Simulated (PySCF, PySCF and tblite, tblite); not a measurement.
# C7H8O: conformers and averaged spectra

Which conformers does C7H8O (`C#C[C@@H]1CCC(=O)C1`) populate, and what do their averaged NMR parameters look like?

Computed with tblite 0.8.0 (tight binding) and PySCF 2.14.0 (DFT, with response routines of our own); each step states its level. Atoms count from 0 throughout.

## 1. The molecule as given

16 atoms, charge 0, multiplicity 1; geometry from: MMFF94s geometry.

Bonds of the start (Å): C0–C1 1.21, C0–H8 1.06, C1–C2 1.46, C2–C3 1.54, C2–C7 1.54, C2–H9 1.10, C3–C4 1.52, C3–H10 1.09, C3–H11 1.10, C4–C5 1.50, C4–H12 1.09, C4–H13 1.09, C5–C7 1.52, C5–O6 1.22, C7–H14 1.10, C7–H15 1.10.

## 2. GFN2-xTB relaxation, conformer 1

Job settings and geometry (Å):

```
{"job": {"xc": "GFN2-xTB", "basis": "xTB", "kind": "relax"}, "charge": 0, "multiplicity": 1}
C      3.116200     0.167400     0.487900
C      1.921900    -0.042800     0.462500
C      0.493200    -0.319600     0.458500
C     -0.017800    -0.700000    -0.943300
C     -1.527300    -0.522500    -0.848800
C     -1.647900     0.618700     0.118200
O     -2.681500     1.235500     0.325300
C     -0.334500     0.923000     0.818400
H      4.161000     0.359900     0.505500
H      0.247800    -1.126400     1.165000
H      0.398900    -0.048300    -1.707000
H      0.249400    -1.737600    -1.200400
H     -1.960600    -0.258700    -1.815700
H     -2.013200    -1.403300    -0.438000
H      0.073300     1.852200     0.405700
H     -0.486400     1.011400     1.906200
```

Started as:

```console
$ OMP_NUM_THREADS=1 python ens_run.py task.json out
```

This one command runs the whole study; its stages follow in the order run.

Log:

```text
step      E/eV     max force
  0    -627.49510    2.407
  1    -627.48737    3.683
  2    -627.57185    1.354
  3    -627.57212    2.025
  4    -627.60045    0.426
  5    -627.60736    0.236
  6    -627.61187    0.191
  7    -627.61351    0.134
  8    -627.61511    0.103
  9    -627.61657    0.133
 10    -627.61764    0.103
 11    -627.61821    0.048
 12    -627.61851    0.038
 13    -627.61851    0.038
 14    -627.61861    0.039
 15    -627.61882    0.083
 16    -627.61880    0.135
 17    -627.61892    0.020
 18    -627.61896    0.016
 19    -627.61906    0.050
 20    -627.61911    0.041
 21    -627.61917    0.019
 22    -627.61923    0.031
 23    -627.61930    0.044
 24    -627.61938    0.036
 25    -627.61943    0.017
 26    -627.61947    0.019
 27    -627.61953    0.037
 28    -627.61958    0.041
 29    -627.61963    0.022
 30    -627.61967    0.016
 31    -627.61970    0.023
 32    -627.61973    0.028
 33    -627.61975    0.018
 34    -627.61977    0.010
 35    -627.61979    0.014
 36    -627.61980    0.019
 37    -627.61982    0.015
 38    -627.61983    0.008
 39    -627.61984    0.010
 40    -627.61986    0.021
 41    -627.61988    0.027
 42    -627.61992    0.023
 43    -627.61995    0.015
 44    -627.61998    0.013
 45    -627.62000    0.015
 46    -627.62001    0.012
 47    -627.62003    0.011
 48    -627.62005    0.008
 49    -627.62005    0.007
 50    -627.62006    0.005
 51    -627.62006    0.004
```

Relaxing gained 0.125 eV and moved the atoms by 0.04 Å on average (rms).

**GFN2-xTB relaxation, conformer 2**

Job settings and geometry (Å):

```
{"job": {"xc": "GFN2-xTB", "basis": "xTB", "kind": "relax"}, "charge": 0, "multiplicity": 1}
C      2.731100    -0.115100    -0.753900
C      1.733400     0.162800    -0.130200
C      0.538100     0.488700     0.660400
C     -0.267600    -0.757300     1.006700
C     -1.088700    -1.088200    -0.222100
C     -1.317900     0.283600    -0.812400
O     -2.117100     0.524300    -1.705700
C     -0.444300     1.340400    -0.155300
H      3.601200    -0.354000    -1.314400
H      0.829700     1.027000     1.567500
H      0.358500    -1.612000     1.313400
H     -0.949100    -0.544900     1.850500
H     -0.526300    -1.689000    -0.933700
H     -2.029200    -1.571200     0.020700
H      0.030600     1.972700    -0.909500
H     -1.089900     1.941000     0.506700
```

Log:

```text
step      E/eV     max force
  0    -627.50327    2.313
  1    -627.52022    2.804
  2    -627.57639    1.361
  3    -627.57586    1.635
  4    -627.60033    0.409
  5    -627.60825    0.239
  6    -627.61304    0.181
  7    -627.61439    0.096
  8    -627.61572    0.092
  9    -627.61680    0.119
 10    -627.61751    0.073
 11    -627.61790    0.040
 12    -627.61822    0.043
 13    -627.61855    0.061
 14    -627.61883    0.047
 15    -627.61901    0.030
 16    -627.61901    0.030
 17    -627.61908    0.027
 18    -627.61918    0.119
 19    -627.61924    0.091
 20    -627.61930    0.050
 21    -627.61936    0.020
 22    -627.61945    0.041
 23    -627.61953    0.044
 24    -627.61961    0.036
 25    -627.61972    0.022
 26    -627.61983    0.027
 27    -627.61993    0.027
 28    -627.62002    0.028
 29    -627.62011    0.021
 30    -627.62018    0.020
 31    -627.62023    0.016
 32    -627.62028    0.018
 33    -627.62031    0.015
 34    -627.62033    0.009
 35    -627.62034    0.009
 36    -627.62035    0.011
 37    -627.62038    0.013
 38    -627.62040    0.013
 39    -627.62043    0.011
 40    -627.62045    0.012
 41    -627.62047    0.012
 42    -627.62049    0.014
 43    -627.62052    0.014
 44    -627.62055    0.013
 45    -627.62059    0.015
 46    -627.62062    0.015
 47    -627.62065    0.014
 48    -627.62068    0.013
 49    -627.62071    0.011
 50    -627.62073    0.013
 51    -627.62076    0.013
 52    -627.62078    0.009
 53    -627.62079    0.007
 54    -627.62079    0.004
```

Gain 0.118 eV; displacement 0.05 Å root mean square.

## 3. Shieldings, conformer 1: PBE0/pcSseg-1

Job settings and geometry (Å):

```
{"job": {"xc": "PBE0", "basis": "pcSseg-1", "kind": "nmr", "pop": true}, "charge": 0, "multiplicity": 1}
C      3.092856     0.197351     0.481047
C      1.923845    -0.058164     0.477885
C      0.504720    -0.341902     0.457236
C     -0.007238    -0.731195    -0.941585
C     -1.510174    -0.486440    -0.858651
C     -1.678371     0.652292     0.127292
O     -2.689915     1.267649     0.328120
C     -0.351878     0.877726     0.820197
H      4.119403     0.412355     0.492073
H      0.297224    -1.157017     1.160441
H      0.444194    -0.074906    -1.688049
H      0.241580    -1.760369    -1.195947
H     -1.974881    -0.250515    -1.815109
H     -2.029885    -1.354870    -0.445339
H      0.088845     1.789997     0.408661
H     -0.477923     1.026953     1.891738
```

Log:

```text
coarse grid: 13648 points
cycle   1  E = -346.0658964396  dE =  1.312e+00  |g| = 8.154e-01  |ddm| = 3.838e+00
cycle   2  E = -345.7199599788  dE =  3.459e-01  |g| = 1.580e+00  |ddm| = 2.622e+00
cycle   3  E = -346.1954063132  dE = -4.754e-01  |g| = 1.985e-01  |ddm| = 1.960e+00
cycle   4  E = -346.2041999046  dE = -8.794e-03  |g| = 5.907e-02  |ddm| = 2.282e-01
cycle   5  E = -346.2047277429  dE = -5.278e-04  |g| = 3.604e-02  |ddm| = 6.921e-02
cycle   6  E = -346.2050252357  dE = -2.975e-04  |g| = 8.285e-03  |ddm| = 2.922e-02
cycle   7  E = -346.2050403953  dE = -1.516e-05  |g| = 2.231e-03  |ddm| = 7.280e-03
cycle   8  E = -346.2050415167  dE = -1.121e-06  |g| = 4.768e-04  |ddm| = 2.544e-03
final grid: 132640 points
cycle   9  E = -346.2657914151  dE = -2.979e-05  |g| = 1.172e-02  |ddm| = 4.597e-02
cycle  10  E = -346.2657171290  dE =  7.429e-05  |g| = 2.294e-02  |ddm| = 2.849e-02
cycle  11  E = -346.2658187767  dE = -1.016e-04  |g| = 2.094e-03  |ddm| = 1.997e-02
cycle  12  E = -346.2658197048  dE = -9.281e-07  |g| = 4.059e-04  |ddm| = 1.904e-03
cycle  13  E = -346.2658197254  dE = -2.051e-08  |g| = 2.776e-04  |ddm| = 4.847e-04
cycle  14  E = -346.2658197439  dE = -1.852e-08  |g| = 5.245e-05  |ddm| = 2.367e-04
cycle  15  E = -346.2658197445  dE = -6.313e-10  |g| = 1.135e-05  |ddm| = 5.603e-05
converged SCF energy = -346.2658197445

GIAO shielding tensors (ppm)
atom      isotropic    diamagn.    paramagn.     s11        s22        s33       span
  0 C      110.377     258.173    -147.796     41.892     42.334    246.906    205.014
  1 C       95.680     256.810    -161.130     -6.330     -5.219    298.589    304.919
  2 C      157.515     247.316     -89.801    140.299    159.895    172.352     32.052
  3 C      152.759     247.081     -94.322    131.049    152.000    175.228     44.179
  4 C      145.788     252.591    -106.803    127.181    140.842    169.342     42.162
  5 C      -33.404     249.208    -282.613   -107.138    -57.984     64.909    172.046
  6 O     -332.075     394.338    -726.413   -940.621   -418.457    362.854   1303.475
  7 C      138.024     250.807    -112.784    119.700    134.358    160.014     40.314
  8 H       30.080      34.231      -4.151     24.951     25.062     40.226     15.275
  9 H       28.902      28.716       0.186     25.199     27.132     34.375      9.177
 10 H       29.856      30.151      -0.296     25.360     29.555     34.651      9.291
 11 H       29.328      29.529      -0.201     25.238     27.754     34.992      9.753
 12 H       29.421      29.057       0.364     25.417     27.955     34.892      9.474
 13 H       29.618      29.195       0.422     25.614     27.808     35.431      9.817
 14 H       29.470      29.564      -0.094     25.791     28.856     33.762      7.971
 15 H       29.140      29.304      -0.164     25.475     28.061     33.884      8.409
```

It took 24 s on 1 thread of Arm Neoverse V2, shared host; peak memory 0.86 GiB.

Key values: HOMO -7.19 eV, LUMO -0.66 eV; dipole 2.49 D.

Orbitals, density, ELF and potential are computed afterwards from the orbital file.

Frontier orbitals at PBE0/pcSseg-1, with the share of their density that lies nearest to each atom:

```csv
orbital,energy (eV),lies on
HOMO,-7.19,"O6 55 %; C4, C7 about 10 % each; C5 7 %"
LUMO,-0.66,"C5 42 %; O6 27 %; H13, H14 about 7 % each"
```

ELF in a plane through or near 7 of the atoms.

Ten even steps from ' ' (0.00) to '@' (0.99):
```
                                                        
                                                        
                                                        
                                    ::..                
                        ..--==    ==####--              
                        ::++**..  **%%%%**::            
            ..----::    ==**::++--**++--%%++            
          ..--++**++::  --::==@@**++####%%**            
        **##****%%##++::==##==%%--..**++**==            
      ++@@@@%%::****--##++**::..##@@++                  
      ++@@@@%%--**++::##++##==--**++++::                
      ..%%%%##**%%%%**::--**::%%++--##**..              
        ..::==++****--  ::--@@##%%++##**::              
            ..--==--    ::##**++====++==..              
                        --%%@@++                        
                        --%%%%==                        
                          ::::                          
                                                        
                                                        
                                                        
```
The map spans 13.5 Å across and 9.4 Å up, centred on the molecule. Atoms in the plane (x, y in Å): C0 (-3.1, -0.1), C3 (0.2, -1.2), C4 (1.7, -0.7), C5 (1.6, 0.8), O6 (2.5, 1.6), C7 (0.1, 1.3), H8 (-4.1, -0.1).

log10 of the density (e/Å³) in the same plane.

Ten even steps from ' ' (-4.0) to '@' (1.7):
```
                                                        
                                                        
                      ....::::............              
                    ..::::----::::------::..            
              ......::--==++++====++++++==--..          
          ..::::::::--==++****++++**####++==::          
        ::::--==========++####****##%%%%**++--..        
      ..----==++++++++++**##@@######%%%%**++--..        
    ..::==++++********++**######%%%%##**++==::          
    ..--++**##%%######**********####**++==--..          
    ::--++**##%%######**********####**++==::..          
    ..::==++**********++**########%%##**==--..          
      ::--==++++++++++++++##@@######****==--..          
      ..::----==========++####****++++++--::..          
          ..::::::::::--==****++======--::..            
            ........::--==++++==----::::..              
                      ..::------::....                  
                        ..::::....                      
                                                        
                                                        
```
The map spans 13.5 Å across and 9.4 Å up, centred on the molecule. Atoms in the plane (x, y in Å): C0 (-3.1, -0.1), C3 (0.2, -1.2), C4 (1.7, -0.7), C5 (1.6, 0.8), O6 (2.5, 1.6), C7 (0.1, 1.3), H8 (-4.1, -0.1).

On the surface of density 0.002 e/bohr³ the electrostatic potential runs from -1.66 V near O6 to 1.39 V near H8.

## 4. Shieldings, conformer 2: PBE0/pcSseg-1

Job settings and geometry (Å):

```
{"job": {"xc": "PBE0", "basis": "pcSseg-1", "kind": "nmr", "pop": false}, "charge": 0, "multiplicity": 1}
C      2.669896    -0.138986    -0.752691
C      1.712074     0.156245    -0.099344
C      0.537016     0.498879     0.681254
C     -0.262188    -0.766572     1.041151
C     -1.067011    -1.058229    -0.220744
C     -1.339786     0.295936    -0.840654
O     -2.125967     0.526015    -1.718806
C     -0.451019     1.316893    -0.159754
H      3.515704    -0.390779    -1.319775
H      0.860128     1.039902     1.575675
H      0.389122    -1.591958     1.324737
H     -0.932397    -0.549920     1.874914
H     -0.470970    -1.627393    -0.938606
H     -1.990920    -1.607110    -0.044341
H      0.031582     1.964917    -0.891001
H     -1.082865     1.941105     0.476575
```

Log:

```text
coarse grid: 13648 points
cycle   1  E = -346.0654954075  dE =  1.315e+00  |g| = 8.143e-01  |ddm| = 3.778e+00
cycle   2  E = -345.7238547109  dE =  3.416e-01  |g| = 1.571e+00  |ddm| = 2.499e+00
cycle   3  E = -346.1943940335  dE = -4.705e-01  |g| = 2.042e-01  |ddm| = 1.881e+00
cycle   4  E = -346.2035122046  dE = -9.118e-03  |g| = 6.574e-02  |ddm| = 2.411e-01
cycle   5  E = -346.2041415541  dE = -6.293e-04  |g| = 4.102e-02  |ddm| = 7.684e-02
cycle   6  E = -346.2045289545  dE = -3.874e-04  |g| = 8.075e-03  |ddm| = 3.091e-02
cycle   7  E = -346.2045436399  dE = -1.469e-05  |g| = 2.021e-03  |ddm| = 7.379e-03
cycle   8  E = -346.2045445472  dE = -9.072e-07  |g| = 5.259e-04  |ddm| = 2.345e-03
final grid: 132640 points
cycle   9  E = -346.2655639877  dE = -2.411e-05  |g| = 1.264e-02  |ddm| = 3.877e-02
cycle  10  E = -346.2654749363  dE =  8.905e-05  |g| = 2.504e-02  |ddm| = 2.998e-02
cycle  11  E = -346.2655955610  dE = -1.206e-04  |g| = 2.211e-03  |ddm| = 2.107e-02
cycle  12  E = -346.2655966049  dE = -1.044e-06  |g| = 4.750e-04  |ddm| = 1.902e-03
cycle  13  E = -346.2655966396  dE = -3.474e-08  |g| = 2.871e-04  |ddm| = 5.191e-04
cycle  14  E = -346.2655966595  dE = -1.984e-08  |g| = 4.502e-05  |ddm| = 2.450e-04
cycle  15  E = -346.2655966599  dE = -4.422e-10  |g| = 1.158e-05  |ddm| = 5.431e-05
converged SCF energy = -346.2655966599

GIAO shielding tensors (ppm)
atom      isotropic    diamagn.    paramagn.     s11        s22        s33       span
  0 C      110.618     258.413    -147.795     35.595     47.545    248.715    213.121
  1 C       94.158     263.956    -169.798    -17.391      2.524    297.341    314.733
  2 C      158.084     244.364     -86.279    147.804    160.382    166.068     18.264
  3 C      153.877     247.248     -93.371    137.900    150.883    172.848     34.949
  4 C      148.354     250.850    -102.496    131.971    138.878    174.213     42.243
  5 C      -34.057     248.045    -282.102   -108.405    -58.478     64.712    173.116
  6 O     -332.249     395.520    -727.769   -941.815   -422.253    367.321   1309.137
  7 C      139.404     251.353    -111.950    123.752    137.687    156.772     33.019
  8 H       30.157      34.492      -4.335     24.892     25.079     40.500     15.607
  9 H       28.509      28.428       0.081     24.086     26.724     34.717     10.630
 10 H       29.498      29.434       0.064     25.870     27.648     34.974      9.104
 11 H       29.762      30.317      -0.555     25.129     27.768     36.390     11.261
 12 H       29.057      29.354      -0.296     25.268     28.035     33.869      8.600
 13 H       29.562      28.929       0.633     25.469     28.009     35.209      9.740
 14 H       29.319      29.383      -0.064     25.404     28.878     33.676      8.272
 15 H       29.411      29.730      -0.318     25.572     27.223     35.439      9.868
```

Run time: 17 s. Hardware: 1 thread of Arm Neoverse V2, shared host; peak memory 0.79 GiB.

Key values: HOMO -7.15 eV, LUMO -0.62 eV; dipole 2.82 D.

## 5. Couplings, conformer 1: B3LYP/6-31G*+pcJ-1

Job settings and geometry (Å):

```
{"job": {"xc": "B3LYP", "basis": {"default": "6-31G*", "H": "pcJ-1"}, "nuclei": ["H", "F", "P", "Si", "B"], "kind": "j"}, "charge": 0, "multiplicity": 1}
C      3.092856     0.197351     0.481047
C      1.923845    -0.058164     0.477885
C      0.504720    -0.341902     0.457236
C     -0.007238    -0.731195    -0.941585
C     -1.510174    -0.486440    -0.858651
C     -1.678371     0.652292     0.127292
O     -2.689915     1.267649     0.328120
C     -0.351878     0.877726     0.820197
H      4.119403     0.412355     0.492073
H      0.297224    -1.157017     1.160441
H      0.444194    -0.074906    -1.688049
H      0.241580    -1.760369    -1.195947
H     -1.974881    -0.250515    -1.815109
H     -2.029885    -1.354870    -0.445339
H      0.088845     1.789997     0.408661
H     -0.477923     1.026953     1.891738
```

Log:

```text
coarse grid: 13648 points
cycle   1  E = -346.6106290444  dE =  1.277e+00  |g| = 8.805e-01  |ddm| = 4.052e+00
cycle   2  E = -346.1452350172  dE =  4.654e-01  |g| = 1.758e+00  |ddm| = 2.617e+00
cycle   3  E = -346.7631589452  dE = -6.179e-01  |g| = 2.553e-01  |ddm| = 1.995e+00
cycle   4  E = -346.7783040218  dE = -1.515e-02  |g| = 7.213e-02  |ddm| = 2.987e-01
cycle   5  E = -346.7789865987  dE = -6.826e-04  |g| = 4.965e-02  |ddm| = 9.638e-02
cycle   6  E = -346.7795750463  dE = -5.884e-04  |g| = 1.162e-02  |ddm| = 4.825e-02
cycle   7  E = -346.7796066889  dE = -3.164e-05  |g| = 2.674e-03  |ddm| = 1.167e-02
cycle   8  E = -346.7796083659  dE = -1.677e-06  |g| = 5.809e-04  |ddm| = 3.097e-03
final grid: 132640 points
cycle   9  E = -346.7165113257  dE = -4.125e-05  |g| = 6.279e-03  |ddm| = 3.562e-02
cycle  10  E = -346.7164975344  dE =  1.379e-05  |g| = 1.019e-02  |ddm| = 1.442e-02
cycle  11  E = -346.7165201823  dE = -2.265e-05  |g| = 2.502e-03  |ddm| = 1.031e-02
cycle  12  E = -346.7165214551  dE = -1.273e-06  |g| = 3.083e-04  |ddm| = 2.167e-03
cycle  13  E = -346.7165214658  dE = -1.067e-08  |g| = 2.270e-04  |ddm| = 4.844e-04
cycle  14  E = -346.7165214773  dE = -1.153e-08  |g| = 7.467e-05  |ddm| = 2.367e-04
cycle  15  E = -346.7165214786  dE = -1.354e-09  |g| = 1.073e-05  |ddm| = 7.443e-05
cycle  16  E = -346.7165214787  dE = -3.001e-11  |g| = 1.608e-06  |ddm| = 1.266e-05
converged SCF energy = -346.7165214787

Indirect spin-spin couplings (Hz)
  i      j    bonds     total        FC       PSO       DSO        SD
  8 H    9 H    4     -3.793    -3.260     0.969    -1.503         -
  8 H   10 H    5     -0.167     0.141     0.310    -0.619         -
  8 H   11 H    5     -0.197     0.155     0.507    -0.859         -
  8 H   12 H    6     -0.336    -0.051     0.560    -0.846         -
  8 H   13 H    6     -0.361    -0.055     0.626    -0.932         -
  8 H   14 H    5     -0.172     0.126     0.280    -0.578         -
  8 H   15 H    5     -0.195     0.150     0.530    -0.875         -
  9 H   10 H    3     12.280    13.053     1.809    -2.582         -
  9 H   11 H    3      7.185     6.992    -0.033     0.226         -
  9 H   12 H    4     -1.107    -0.607     1.275    -1.775         -
  9 H   14 H    3     12.508    13.251     1.763    -2.506         -
  9 H   15 H    3      8.776     8.556    -0.114     0.334         -
 10 H   11 H    2    -13.619   -13.345     1.784    -2.059         -
 10 H   12 H    3      9.201     9.075    -0.077     0.204         -
 10 H   13 H    3     13.424    14.230     1.746    -2.551         -
 10 H   15 H    4     -1.019    -0.496     1.300    -1.823         -
 11 H   12 H    3      0.312     0.669     0.845    -1.202         -
 11 H   13 H    3      9.933     9.812    -0.036     0.156         -
 11 H   14 H    4     -0.967    -0.456     1.284    -1.795         -
 11 H   15 H    4      1.374     1.877     1.301    -1.804         -
 12 H   13 H    2    -20.577   -20.388     1.841    -2.030         -
 12 H   14 H    4      1.052     1.358     0.652    -0.958         -
 12 H   15 H    4     -1.901    -1.265     1.367    -2.002         -
 13 H   14 H    4     -2.032    -1.417     1.365    -1.981         -
 13 H   15 H    4      0.864     1.184     0.699    -1.018         -
 14 H   15 H    2    -20.752   -20.625     1.737    -1.864         -
```

It took 21 s on 1 thread of Arm Neoverse V2, shared host; peak memory 0.93 GiB.

This run: HOMO -6.61 eV, LUMO -0.59 eV; dipole 2.39 D.

(Part 1 of 2 ends here.)
